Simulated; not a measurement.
Consider vertical energies of changing the electron count of C₂H₇BSeSi, SMILES CB1[Se][SiH]1C (unnamed code through its Python package).

`ip_c2h7bsesi.py`:
```python
"""Vertical ionisation energy and electron affinity of C2H7BSeSi."""

from dataclasses import dataclass

import dft as az


@dataclass
class Options:
    basis_set: str = "def2-SVPD"
    xc: str = "cam_b3lyp"


settings = Options()


def single_point(molecule, charge=0, unpaired=0):
    calc = (
        molecule.calculation()
        .basis(gaussian=settings.basis_set)
        .functional(settings.xc)
    )
    if charge:
        calc = calc.charge(charge)
    if unpaired:
        calc = calc.spin("collinear", total=unpaired)
    return calc.run(threads=1, pin="off").report["free_energy_ev"]


def main() -> None:
    mol = (
        az.Crystal.molecule()
        .atom("C", (-1.3734, 0.5657, 1.6336))
        .atom("B", (-0.7557, -0.5705, 0.8019))
        .atom("Se", (0.7047, -2.0762, 0.7828))
        .atom("Si", (0.2525, -0.9746, -0.9155))
        .atom("C", (1.4381, 0.3008, -1.4095))
        .atom("H", (-0.9065, 0.7365, 2.5964))
        .atom("H", (-2.4664, 0.3817, 1.7958))
        .atom("H", (-1.2943, 1.5727, 1.0408))
        .atom("H", (-0.5881, -1.6939, -1.8904))
        .atom("H", (2.2239, -0.1565, -1.9979))
        .atom("H", (0.9237, 1.1155, -1.9422))
        .atom("H", (1.9185, 0.7437, -0.462))
    )

    # total-energy differences at one geometry
    parent = single_point(mol, 0, 0)
    cation = single_point(mol, 1, 1)
    print(f"E(N)   = {parent:.5f} eV")
    print(f"E(N-1) = {cation:.5f} eV  (1 unpaired)")
    print(f"vertical ionisation energy {cation - parent:.3f} eV")
    anion = single_point(mol, -1, 1)
    print(f"E(N+1) = {anion:.5f} eV  (1 unpaired)")
    print(f"vertical electron affinity {parent - anion:.3f} eV" + ("" if anion < parent else " (unbound in this basis)"))
    print(f"fundamental gap IP - EA = {cation + anion - 2 * parent:.3f} eV")


if __name__ == "__main__":
    main()
```

What does it cost to change the electron count at this fixed geometry?

At this unrelaxed geometry removing an electron costs 7.91 eV and adding one releases 0.07 eV.

The run itself:

```console
$ python ip_c2h7bsesi.py
E(N)   = -76080.45712 eV
E(N-1) = -76072.55212 eV  (1 unpaired)
vertical ionisation energy 7.905 eV
E(N+1) = -76080.52584 eV  (1 unpaired)
vertical electron affinity 0.069 eV
fundamental gap IP - EA = 7.836 eV
```

Total energies depend on the basis set; only differences at equal settings carry meaning. The geometry is a force-field or estimated start, not a minimum of this method, and the basis set is short of its limit. All parts are taken at fixed geometry, without zero-point energy. At an unrelaxed start these energies can be a whole eV from those at the minimum, and a small affinity can change sign. Run time: 87 s on 1 thread of Arm Neoverse V1, with other jobs on the host, peak memory 1 GiB.
